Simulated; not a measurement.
# Mo: one candidate structure

Aim: relax Mo from this start, samarium (9R) type (R-3m, No. 166), and see where it ends.

Program: an electronic-structure code. Level of theory: DFT r2SCAN, scalar-relativistic, plane waves, PAW. These are calculated values, not measurements.

## 1. The system as given

It takes space group R-3m (No. 166, trigonal). The conventional cell has a = 2.980 Å, b = 2.980 Å, c = 21.605 Å, α = 90.00°, β = 90.00°, γ = 120.00°. Mo (site symmetry -3m) is surrounded by 12 Mo at 2.95 to 2.98 Å. Mo (site symmetry 3m) is surrounded by 12 Mo at 2.95 to 2.98 Å.

Structure file:

```cif
data_structure
_symmetry_space_group_name_H-M 'R-3m:H'
_symmetry_Int_Tables_number 166
_cell_length_a 2.9802
_cell_length_b 2.9802
_cell_length_c 21.6048
_cell_angle_alpha 90.000
_cell_angle_beta 90.000
_cell_angle_gamma 120.000
_cell_volume 166.18
loop_
_atom_site_label
_atom_site_type_symbol
_atom_site_symmetry_multiplicity
_atom_site_Wyckoff_symbol
_atom_site_fract_x
_atom_site_fract_y
_atom_site_fract_z
_atom_site_occupancy
Mo1 Mo 3 a 0.00000 0.00000 0.00000 1
Mo2 Mo 6 c 0.33333 0.66667 0.88889 1
```

## 2. A first look at the start

input.yaml reads:

```yaml
crystal:
  lattice:
    - [1.4901097248, 0.8603152507, 7.2016067993]
    - [-1.4901097248, 0.8603152507, 7.2016067993]
    - [0.0, -1.7206305015, 7.2016067993]
  atoms:
    - { symbol: Mo, position: [0.0, 0.0, 0.0] }
    - { symbol: Mo, position: [0.22222, 0.22222, 0.22222] }
    - { symbol: Mo, position: [0.77778, 0.77778, 0.77778] }
basis:
  ecutwfc: 500
kpoints:
  mp_grid: { grid: [9, 9, 9] }
hamiltonian:
  xc: r2scan
scf:
  occupations: { method: gaussian, width: 0.1 }
  lower_state_search: "off"
output:
  forces: true
  stress: true
  eigenvalues: true
```

The program printed, shortened:

```text
Warning: RAYON_NUM_THREADS=4 ignored (pool sized by the plan → 4); use --threads N
[...]
Pseudopotentials: kind: paw
Pseudopotential: Mo, paw, valence charge 14, recommended cutoff 500 eV (meta_gga), Mo.paw
Functional definition: r2SCAN
[...]
Crystal: 3 atoms, lattice volume = 55.393 Å³
Basis set: ecut = 500 eV, 1437 PW (Γ), FFT grids on a1−a3, a2−a3, a3, exchange–correlation on 96×96×216 points (64 copies of the dense FFT grid, shifted against one another)
Bands: 26, of which v1, the nominal top of the filled ones, is band 21 counted from 1 (20 counted from 0)
Symmetry: 12 space group operations
Space group: R-3m (ITA 166), of the structure as read, at distance tolerance 3.8e-5 Å
k-points: 85 of 729
[...]
SCF converged after 7 iterations
Free energy (F): -14900.435004 eV
[...]
E sigma→0 (E₀):  -14900.420841 eV
Entropy (-TS):   -0.028326 eV (-9.442 meV/atom)
Fermi energy:    16.944331 eV
[...]
--- Forces (eV/Å), atoms counted from 1 ---
  atom   1  Mo    -0.00000000    -0.00000000     0.00000000
  atom   2  Mo     0.00000000    -0.00000000     0.25527894
  atom   3  Mo     0.00000000     0.00000000    -0.25527894
[...]
--- Stress (GPa, compression-positive) ---
      -29.672182       0.000000      -0.000000
        0.000000     -29.672182      -0.000000
       -0.000000      -0.000000     -25.439001
  P = ⅓ Tr σ = -28.2611 GPa (-282.611 kbar)
--- Band table (eV; the first three rows and the last of 85) ---
[... band rows left out ...]
[...]
```

Wall time 3.8 s (4 threads of an Arm CPU, shared host); peak memory 0.53 GiB.

The probe gives pressure -28.3 GPa, largest force 0.26 eV/Å, gap on this mesh none (metal). With stress or forces this large, a rough relaxation on a coarse mesh goes ahead of the careful one.

(Part 1 of 4 ends here.)
